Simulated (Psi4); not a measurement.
**CH4FGeN (SMILES [H]/N=[C](/F)[GeH3]) at revPBE/6-31G(d) (spherical functions)**

What is the vertical ionisation energy of CH4FGeN at revPBE/6-31G* (spherical functions)? 

The results are computed with Psi4 1.11.

1 further run of the same task is left out (set aside as unsound or not needed). Runs told in other sessions of the task aren't counted.

### Step 1. Starting point

CH4FGeN: 8 atoms, total charge 0, spin state singlet. As SMILES, `[H]/N=[C](/F)[GeH3]`. The coordinates come from a PBE0-D4/def2-TZVP relaxation.

Bond lengths: N1–C2 1.246 Å, C2–F3 1.346 Å, C2–Ge4 1.978 Å, N1–H5 1.016 Å, Ge4–H6 1.532 Å, Ge4–H7 1.534 Å, Ge4–H8 1.532 Å. Angles: N1–C2–F3 117.4°, N1–C2–Ge4 131.1°, F3–C2–Ge4 111.5°, C2–N1–H5 111.2°, C2–Ge4–H6 108.9°, C2–Ge4–H7 106.6°, C2–Ge4–H8 108.9°, H6–Ge4–H7 111.0°, H6–Ge4–H8 110.4°, H7–Ge4–H8 111.0°.

### Step 2. Energy and gradient at revPBE/6-31G(d) (spherical functions)

Input file ch4fgen.py:

```python
import psi4

psi4.set_memory(2200000000)
psi4.set_num_threads(1)
psi4.core.set_output_file('psi4.out', False)

mol = psi4.geometry("""
0 1
N      3.58273176     0.42008612    -0.65856955
C      1.71606029     0.05158952     0.72867839
F      2.14937449    -0.24018419     3.21706975
Ge    -1.92733167    -0.19615357    -0.06708528
H      3.05606509     0.61491688    -2.49424951
H     -3.33763428     1.90276523     1.34227247
H     -2.17261813     0.13530439    -2.93644543
H     -2.89260378    -2.79603877     0.76288244
units au
symmetry c1
no_reorient
no_com
""")

options = {'basis': '6-31G*', 'reference': 'rks', 'puream': True, 'e_convergence': 1e-09, 'd_convergence': 1e-08, 'scf_type': 'pk', 'dft_radial_points': 99, 'dft_spherical_points': 590}
psi4.set_options(options)

energy_value = psi4.gradient('revpbe', molecule=mol)
print('gradient / Eh bohr^-1')
print(energy_value.np.round(6))
```

Started as:

```bash
$ python ch4fgen.py
```

psi4.out:

```text
gradient() will perform analytic gradient computation.

   => Loading Basis Set <=

    Name: 6-31G*
    Role: ORBITAL
    Keyword: BASIS

         ---------------------------------------------------------
                                   SCF
                              RKS Reference
                        1 Threads,   2098 MiB Core
         ---------------------------------------------------------

  ==> Geometry <==

    Molecular point group: c1
    Full point group: C1

    Geometry (in Bohr), charge = 0, multiplicity = 1:

       Center              X                  Y                   Z               Mass
    ------------   -----------------  -----------------  -----------------  -----------------
         N            3.582731760000     0.420086120000    -0.658569550000    14.003074004430
         C            1.716060290000     0.051589520000     0.728678390000    12.000000000000
         F            2.149374490000    -0.240184190000     3.217069750000    18.998403162730
         GE          -1.927331670000    -0.196153570000    -0.067085280000    73.921177761000
         H            3.056065090000     0.614916880000    -2.494249510000     1.007825032230
         H           -3.337634280000     1.902765230000     1.342272470000     1.007825032230
         H           -2.172618130000     0.135304390000    -2.936445430000     1.007825032230
         H           -2.892603780000    -2.796038770000     0.762882440000     1.007825032230

  Running in c1 symmetry.

  Rotational constants: A =      0.28502  B =      0.09168  C =      0.07124 [cm^-1]
  Rotational constants: A =   8544.54065  B =   2748.56247  C =   2135.84282 [MHz]
  Nuclear repulsion =  257.992180007590889

  Charge       = 0
  Multiplicity = 1
  Electrons    = 58
  Nalpha       = 29
  Nbeta        = 29

  ==> Algorithm <==

  SCF Algorithm Type is PK.
  DIIS enabled.
  MOM disabled.
  Fractional occupation disabled.
  Guess Type is SAD.
  Energy threshold   = 1.00e-09
  Density threshold  = 1.00e-08
  Integral threshold = 1.00e-12

  ==> Primary Basis <==

  Basis Set: 6-31G*
    Blend: 6-31G*
    Number of shells: 38
    Number of basis functions: 82
    Number of Cartesian functions: 88
    Spherical Harmonics?: true
    Max angular momentum: 2

  ==> DFT Potential <==

   => LibXC <=

    Version 7.1.2

   => Composite Functional: REVPBE <=

    revPBE GGA Exchange-Correlation Functional

    Deriv               =              1
    GGA                 =           TRUE
    Meta                =          FALSE

    Exchange Hybrid     =          FALSE
    MP2 Hybrid          =          FALSE

   => Exchange Functionals <=

    1.0000   XC_GGA_X_PBE_R

   => Correlation Functionals <=

    1.0000     XC_GGA_C_PBE

   => LibXC Density Thresholds  <==

    XC_GGA_C_PBE:  1.00E-12
    XC_GGA_X_PBE_R:  1.00E-15

   => Molecular Quadrature <=

    Radial Scheme          =       TREUTLER
    Pruning Scheme         =           NONE
    Nuclear Scheme         =       TREUTLER

    Blocking Scheme        =         OCTREE
    BS radius alpha        =              1
    Pruning alpha          =              1
    Radial Points          =             99
    Spherical Points       =            590
    Total Points           =         445224
    Total Blocks           =           3188
    Max Points             =            256
    Max Functions          =             80
    Weights Tolerance      =       1.00E-15

  ==> Integral Setup <==

  Using in-core PK algorithm.
   Calculation information:
      Number of atoms:                   8
      Number of AO shells:              38
      Number of primitives:            104
      Number of atomic orbitals:        88
      Number of basis functions:        82

      Integral cutoff                 1.00e-12
      Number of threads:                 1

  Performing in-core PK
  Using 11583812 doubles for integral storage.
  We computed 246649 shell quartets total.
  Whereas there are 274911 unique shell quartets.

  ==> DiskJK: Disk-Based J/K Matrices <==

    J tasked:                  Yes
    K tasked:                   No
    wK tasked:                  No
    Memory [MiB]:              779
    Schwarz Cutoff:          1E-12

  Cached 100.0% of DFT collocation blocks in 0.776 [GiB].

  Minimum eigenvalue in the overlap matrix is 5.2019403963E-03.
  Reciprocal condition number of the overlap matrix is 1.1843720718E-03.
    Using symmetric orthogonalization.

  ==> Pre-Iterations <==

  SCF Guess: Superposition of Atomic Densities via on-the-fly atomic UHF (no occupation information).

   -------------------------
    Irrep   Nso     Nmo
   -------------------------
     A         82      82
   -------------------------
    Total      82      82
   -------------------------

  ==> Iterations <==

                        Total Energy        Delta E     RMS |[F,P]|

   @RKS iter SAD: -2268.33339262952813   -2.26833e+03   0.00000e+00
   @RKS iter   1: -2269.78084509440578   -1.44745e+00   3.53613e-02 ADIIS/DIIS
   @RKS iter   2: -2258.93318341623262    1.08477e+01   1.04906e-01 ADIIS
   @RKS iter   3: -2270.83517575662518   -1.19020e+01   2.26976e-02 ADIIS/DIIS
   @RKS iter   4: -2271.33458522387446   -4.99409e-01   8.49885e-03 ADIIS/DIIS
   @RKS iter   5: -2271.55086883489003   -2.16284e-01   2.06212e-03 ADIIS/DIIS
   @RKS iter   6: -2271.55998396784844   -9.11513e-03   1.02327e-03 ADIIS/DIIS
   @RKS iter   7: -2271.56285828210594   -2.87431e-03   1.52333e-04 ADIIS/DIIS
   @RKS iter   8: -2271.56290952086147   -5.12388e-05   7.44653e-05 DIIS
   @RKS iter   9: -2271.56292689807651   -1.73772e-05   1.14611e-05 DIIS
   @RKS iter  10: -2271.56292747814996   -5.80073e-07   1.76543e-06 DIIS
   @RKS iter  11: -2271.56292749296381   -1.48138e-08   1.54091e-07 DIIS
   @RKS iter  12: -2271.56292749309068   -1.26875e-10   5.72753e-08 DIIS
   @RKS iter  13: -2271.56292749310296   -1.22782e-11   8.99950e-09 DIIS
  Energy and wave function converged.

  ==> Post-Iterations <==

   Electrons on quadrature grid:
      Ntotal   =   57.9999991058 ; deviation = -8.942e-07

    Orbital Energies [Eh]
    ---------------------

    Doubly Occupied:

       1A   -397.079518     2A    -49.202729     3A    -43.810601
       4A    -43.810328     5A    -43.810294     6A    -24.293335
       7A    -14.004838     8A    -10.016278     9A     -6.007354
      10A     -4.219641    11A     -4.218989    12A     -4.218758
      13A     -1.125060    14A     -1.104856    15A     -1.104464
      16A     -1.104201    17A     -1.102263    18A     -1.102197
      19A     -0.837005    20A     -0.569324    21A     -0.526995
      22A     -0.453277    23A     -0.406622    24A     -0.400789
      25A     -0.333153    26A     -0.322135    27A     -0.305789
      28A     -0.271999    29A     -0.232368

    Virtual:

      30A     -0.042021    31A      0.000978    32A      0.033697
      33A      0.036337    34A      0.058327    35A      0.080607
      36A      0.128555    37A      0.144053    38A      0.150758
      39A      0.160544    40A      0.214836    41A      0.367347
      42A      0.390633    43A      0.460359    44A      0.533296
      45A      0.550617    46A      0.568443    47A      0.610626
      48A      0.653541    49A      0.677868    50A      0.700205
      51A      0.745384    52A      0.839083    53A      0.858884
      54A      0.947637    55A      0.997838    56A      1.035813
      57A      1.036259    58A      1.187782    59A      1.189688
      60A      1.274431    61A      1.371647    62A      1.426266
      63A      1.458311    64A      1.639922    65A      1.676276
      66A      1.688914    67A      1.780768    68A      1.785311
      69A      1.970517    70A      2.017950    71A      2.272166
      72A      2.283567    73A      2.334055    74A      2.471243
      75A      2.596917    76A      2.793932    77A      2.980513
      78A      3.222379    79A      3.259637    80A      3.331022
      81A      3.356448    82A      3.364348

    Final Occupation by Irrep:
              A
    DOCC [    29 ]
    NA   [    29 ]
    NB   [    29 ]

  @RKS Final Energy: -2271.56292749310296

   => Energetics <=

    Nuclear Repulsion Energy =            257.9921800075908891
    One-Electron Energy =               -3674.3983821620499839
    Two-Electron Energy =                1247.8905645722975351
    DFT Exchange-Correlation Energy =    -103.0472899109412737
    Empirical Dispersion Energy =           0.0000000000000000
    VV10 Nonlocal Energy =                  0.0000000000000000
    Total Energy =                      -2271.5629274931029613

Computation Completed

Properties will be evaluated at   0.000000,   0.000000,   0.000000 [a0]

Properties computed using the SCF density matrix

 Multipole Moments:

 ------------------------------------------------------------------------------------
     Multipole            Electronic (a.u.)      Nuclear  (a.u.)        Total (a.u.)
 ------------------------------------------------------------------------------------

 L = 1.  Multiply by 2.5417464519 to convert [e a0] to [Debye]
 Dipole X            :         11.4635534          -12.3015501           -0.8379967
 Dipole Y            :          5.3229340           -5.3314843           -0.0085502
 Dipole Z            :        -23.7887630           23.2434423           -0.5453207
 Magnitude           :                                                    0.9998431

 ------------------------------------------------------------------------------------

	total time  =         10 seconds =       0.17 minutes

         ------------------------------------------------------------
                                   SCF GRAD
         ------------------------------------------------------------

  ==> Geometry <==

    Molecular point group: c1
    Full point group: C1

    Geometry (in Bohr), charge = 0, multiplicity = 1:

       Center              X                  Y                   Z               Mass
    ------------   -----------------  -----------------  -----------------  -----------------
         N            3.582731760000     0.420086120000    -0.658569550000    14.003074004430
         C            1.716060290000     0.051589520000     0.728678390000    12.000000000000
         F            2.149374490000    -0.240184190000     3.217069750000    18.998403162730
         GE          -1.927331670000    -0.196153570000    -0.067085280000    73.921177761000
         H            3.056065090000     0.614916880000    -2.494249510000     1.007825032230
         H           -3.337634280000     1.902765230000     1.342272470000     1.007825032230
         H           -2.172618130000     0.135304390000    -2.936445430000     1.007825032230
         H           -2.892603780000    -2.796038770000     0.762882440000     1.007825032230

  Nuclear repulsion =  257.992180007590889

  ==> Basis Set <==

  Basis Set: 6-31G*
    Blend: 6-31G*
    Number of shells: 38
    Number of basis functions: 82
    Number of Cartesian functions: 88
    Spherical Harmonics?: true
    Max angular momentum: 2

  ==> DirectJKGrad: Integral-Direct SCF Gradients <==

    Gradient:                    1
    J tasked:                  Yes
    K tasked:                   No
    wK tasked:                  No
    Integrals threads:           1
    Schwarz Cutoff:          1E-12

  ==> DFT Potential <==

   => LibXC <=

    Version 7.1.2

   => Composite Functional: REVPBE <=

    revPBE GGA Exchange-Correlation Functional

    Deriv               =              1
    GGA                 =           TRUE
    Meta                =          FALSE

    Exchange Hybrid     =          FALSE
    MP2 Hybrid          =          FALSE

   => Exchange Functionals <=

    1.0000   XC_GGA_X_PBE_R

   => Correlation Functionals <=

    1.0000     XC_GGA_C_PBE

   => LibXC Density Thresholds  <==

    XC_GGA_C_PBE:  1.00E-12
    XC_GGA_X_PBE_R:  1.00E-15

   => Molecular Quadrature <=

    Radial Scheme          =       TREUTLER
    Pruning Scheme         =           NONE
    Nuclear Scheme         =       TREUTLER

    Blocking Scheme        =         OCTREE
    BS radius alpha        =              1
    Pruning alpha          =              1
    Radial Points          =             99
    Spherical Points       =            590
    Total Points           =         445224
    Total Blocks           =           3188
    Max Points             =            256
    Max Functions          =             80
    Weights Tolerance      =       1.00E-15

  -Total Gradient:
     Atom            X                  Y                   Z
    ------   -----------------  -----------------  -----------------
       1       -0.030890339096    -0.004813328179     0.013375859096
       2        0.022492677226     0.002825405046    -0.004620621910
       3       -0.001257470514     0.002497013628    -0.019670248937
       4       -0.000592977520     0.000070134811    -0.000830817479
       5        0.001929749807    -0.001148902797     0.010027575567
       6        0.003887399092    -0.004520401973    -0.002997556975
       7        0.001518679588    -0.000664704672     0.006447951544
       8        0.002924357631     0.005753505255    -0.001714580307

	total time  =          5 seconds =       0.08 minutes
```

Standard output:

```text
gradient / Eh bohr^-1
[[-3.0890e-02 -4.8130e-03  1.3376e-02]
 [ 2.2493e-02  2.8250e-03 -4.6210e-03]
 [-1.2570e-03  2.4970e-03 -1.9670e-02]
 [-5.9300e-04  7.0000e-05 -8.3100e-04]
 [ 1.9300e-03 -1.1490e-03  1.0028e-02]
 [ 3.8870e-03 -4.5200e-03 -2.9980e-03]
 [ 1.5190e-03 -6.6500e-04  6.4480e-03]
 [ 2.9240e-03  5.7540e-03 -1.7150e-03]]
```

Run time: 17 s. Hardware: 1 thread of Intel Xeon Platinum 8488C (Sapphire Rapids), shared host; peak memory 1.1 GiB.

(Continued in part 2 of 2.)
